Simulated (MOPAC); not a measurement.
**CH3ClFOSn (SMILES [CH3][Sn]([O])([F])[Cl]) at PM6-D3H4X**

What is the electrostatic solvation energy at fixed shape (COSMO, benzene) of CH3ClFOSn at PM6-D3H4X? 

The calculation is run with MOPAC 23.2.5.

6 further runs of the same task are left out: 3 that didn't finish, 3 set aside as unsound or not needed.

## (1) The system as given

CH3ClFOSn has 8 atoms, charge 0, and is taken as a doublet. As SMILES, `[CH3][Sn]([O])([F])[Cl]`. The shape comes from GFN2-xTB, which is rough for such elements, and wasn't checked as a minimum.

Bond lengths: C1–Sn2 2.340 Å, Sn2–O3 1.770 Å, Sn2–F4 1.978 Å, Sn2–Cl5 2.294 Å, C1–H6 1.079 Å, C1–H7 1.080 Å, C1–H8 1.079 Å. Some angles: C1–Sn2–O3 112.0°, C1–Sn2–F4 92.7°, C1–Sn2–Cl5 102.8°, O3–Sn2–F4 117.1°, O3–Sn2–Cl5 122.5°, F4–Sn2–Cl5 105.0°, Sn2–C1–H6 103.8°, Sn2–C1–H7 102.2°, Sn2–C1–H8 103.2°, H6–C1–H7 115.0°.

## (2) Energy and forces at PM6-D3H4X

run.mop

```
itry=100 precise doublet damp=0.2 pl pulay gradients shift=5 1scf pm6-d3h4x aux(precision=6) t=10m threads=1
CH3ClFOSn charge 0

C     -0.656950     0.874630     0.586690
Sn     0.415420    -0.797710    -0.648930
O     -0.654480    -1.511000    -1.865490
F      0.792490    -1.878430     0.963970
Cl     2.419370     0.177870    -1.190700
H     -0.866000     1.640830    -0.144320
H     -1.525600     0.356750     0.965000
H      0.075750     1.137060     1.333800
```

On the command line:

```console
$ mopac run.mop
```

run.out:

```text
MOPAC v23.2.5
PM6-D3H4X CALCULATION RESULTS
[...]
           Empirical Formula: C H3 O Sn F Cl  =     8 atoms
      MOLECULAR POINT GROUP   :   C1
[...]
     SCF FIELD WAS ACHIEVED
[...]
          FINAL HEAT OF FORMATION =        -52.79191 KCAL/MOL =    -220.88134 KJ/MOL
          COSMO AREA              =        135.43 SQUARE ANGSTROMS
          COSMO VOLUME            =        128.55 CUBIC ANGSTROMS
          GRADIENT NORM           =         93.80141          =       33.16381 PER ATOM
          IONIZATION POTENTIAL    =         10.679575 EV
          ALPHA SOMO LUMO (EV)    =        -11.258 -1.843
          BETA  SOMO LUMO (EV)    =        -10.680 -3.896
          NO. OF ALPHA ELECTRONS  =         16
          NO. OF BETA  ELECTRONS  =         15
          MOLECULAR WEIGHT        =        204.1755         POINT GROUP:  C1
[...]
                             CARTESIAN COORDINATES
   1    C       -0.656950000     0.874630000     0.586690000
   2   Sn        0.415420000    -0.797710000    -0.648930000
   3    O       -0.654480000    -1.511000000    -1.865490000
   4    F        0.792490000    -1.878430000     0.963970000
   5   Cl        2.419370000     0.177870000    -1.190700000
   6    H       -0.866000000     1.640830000    -0.144320000
   7    H       -1.525600000     0.356750000     0.965000000
   8    H        0.075750000     1.137060000     1.333800000
           Empirical Formula: C H3 O Sn F Cl  =     8 atoms
      MOLECULAR POINT GROUP   :   C1
[...]
              NET ATOMIC CHARGES AND DIPOLE CONTRIBUTIONS
  ATOM NO.   TYPE          CHARGE      No. of ELECS.   s-Pop       p-Pop       d-Pop
    1          C          -0.645491        4.6455     1.13801     3.50748
    2         Sn           1.538473        2.4615     1.04957     1.41196
    3          O          -0.477866        6.4779     1.89661     4.58126
    4          F          -0.544192        7.5442     1.97928     5.56491
    5         Cl          -0.409142        7.4091     1.99692     5.41021     0.00201
    6          H           0.172182        0.8278     0.82782
    7          H           0.178683        0.8213     0.82132
    8          H           0.187355        0.8126     0.81264
 DIPOLE           X         Y         Z       TOTAL
 POINT-CHG.    -2.175     2.109    -0.603     3.088
 HYBRID         0.449    -0.562    -0.224     0.754
 SUM           -1.725     1.547    -0.827     2.460
[...]
                    (S**2)  =    0.789694
[...]
 * JOB ENDED NORMALLY *
[...]
```

Wall time 0.06 s (1 thread of Intel Xeon 6975P-C (Granite Rapids), shared host).

## (3) Energy and gradient at PM6-D3H4X (COSMO benzene)

calc.mop

```
PM6-D3H4X EPS=2.27 UHF DAMP=0.2 SHIFT=5 PL DOUBLET ++
ITRY=100 1SCF GRADIENTS PRECISE PULAY THREADS=1 AUX(PRECISION=6)
CH3ClFOSn

C     -0.656950     0.874630     0.586690
Sn     0.415420    -0.797710    -0.648930
O     -0.654480    -1.511000    -1.865490
F      0.792490    -1.878430     0.963970
Cl     2.419370     0.177870    -1.190700
H     -0.866000     1.640830    -0.144320
H     -1.525600     0.356750     0.965000
H      0.075750     1.137060     1.333800
```

On the command line:

```console
$ mopac calc.mop
```

calc.out:

```text
MOPAC v23.2.5
PM6-D3H4X CALCULATION RESULTS
[...]
           Empirical Formula: C H3 O Sn F Cl  =     8 atoms
      MOLECULAR POINT GROUP   :   C1
[...]
     SCF FIELD WAS ACHIEVED
[...]
          FINAL HEAT OF FORMATION =        -58.00685 KCAL/MOL =    -242.70068 KJ/MOL
          VAN DER WAALS AREA      =        135.43 SQUARE ANGSTROMS
          DIELECTRIC ENERGY       =         -0.23897 EV
          COSMO AREA              =        135.43 SQUARE ANGSTROMS
          COSMO VOLUME            =        128.55 CUBIC ANGSTROMS
          GRADIENT NORM           =         87.33482          =       30.87752 PER ATOM
          IONIZATION POTENTIAL    =         10.520246 EV
          ALPHA SOMO LUMO (EV)    =        -11.175 -1.687
          BETA  SOMO LUMO (EV)    =        -10.520 -3.811
          NO. OF ALPHA ELECTRONS  =         16
          NO. OF BETA  ELECTRONS  =         15
          MOLECULAR WEIGHT        =        204.1755         POINT GROUP:  C1
[...]
                             CARTESIAN COORDINATES
   1    C       -0.656950000     0.874630000     0.586690000
   2   Sn        0.415420000    -0.797710000    -0.648930000
   3    O       -0.654480000    -1.511000000    -1.865490000
   4    F        0.792490000    -1.878430000     0.963970000
   5   Cl        2.419370000     0.177870000    -1.190700000
   6    H       -0.866000000     1.640830000    -0.144320000
   7    H       -1.525600000     0.356750000     0.965000000
   8    H        0.075750000     1.137060000     1.333800000
           Empirical Formula: C H3 O Sn F Cl  =     8 atoms
      MOLECULAR POINT GROUP   :   C1
[...]
              NET ATOMIC CHARGES AND DIPOLE CONTRIBUTIONS
  ATOM NO.   TYPE          CHARGE      No. of ELECS.   s-Pop       p-Pop       d-Pop
    1          C          -0.643483        4.6435     1.14109     3.50239
    2         Sn           1.607913        2.3921     1.03015     1.36193
    3          O          -0.505158        6.5052     1.89514     4.61002
    4          F          -0.577363        7.5774     1.97884     5.59852
    5         Cl          -0.433393        7.4334     1.99669     5.43468     0.00202
    6          H           0.179285        0.8207     0.82072
    7          H           0.183406        0.8166     0.81659
    8          H           0.188793        0.8112     0.81121
 DIPOLE           X         Y         Z       TOTAL
 POINT-CHG.    -2.428     2.399    -0.558     3.459
 HYBRID         0.513    -0.607    -0.237     0.829
 SUM           -1.915     1.793    -0.795     2.741
[...]
                    (S**2)  =    0.792071
[...]
 * JOB ENDED NORMALLY *
[...]
```

It took 0.06 s on 1 thread of Intel Xeon 6975P-C (Granite Rapids), shared host.

## (4) Results

At PM6-D3H4X:

| quantity | value |
| --- | --- |
| gas phase: dipole moment | 2.46 D |
| gas phase: HOMO energy (over α and β) | -10.68 eV |
| gas phase: LUMO energy (over α and β) | -3.90 eV |
| gas phase: heat of formation at this unrelaxed shape | -52.8 kcal/mol |
| gas phase: ⟨S²⟩ | 0.790 |
| gas phase: largest force on an atom | 3.018 eV/Å |
| COSMO, benzene: dipole moment | 2.74 D |
| COSMO, benzene: HOMO energy (over α and β) | -10.52 eV |
| COSMO, benzene: LUMO energy (over α and β) | -3.81 eV |
| COSMO, benzene: heat of formation at this unrelaxed shape | -58.0 kcal/mol |
| COSMO, benzene: ⟨S²⟩ | 0.792 |
| COSMO, benzene: largest force on an atom | 2.761 eV/Å |
| energy change from gas to solvent at fixed shape | -0.226 eV |

What this shows: The solvent model (COSMO, benzene) lowers the energy by 0.23 eV (−5.2 kcal/mol) at the same shape. It holds the electrostatic part alone, without cavity or dispersion terms. The largest force (COSMO, benzene) is 2.76 eV/Å: the shape isn't a stationary point for this species at this level. The largest force (gas phase) is 3.02 eV/Å: the shape isn't a stationary point for this species at this level.
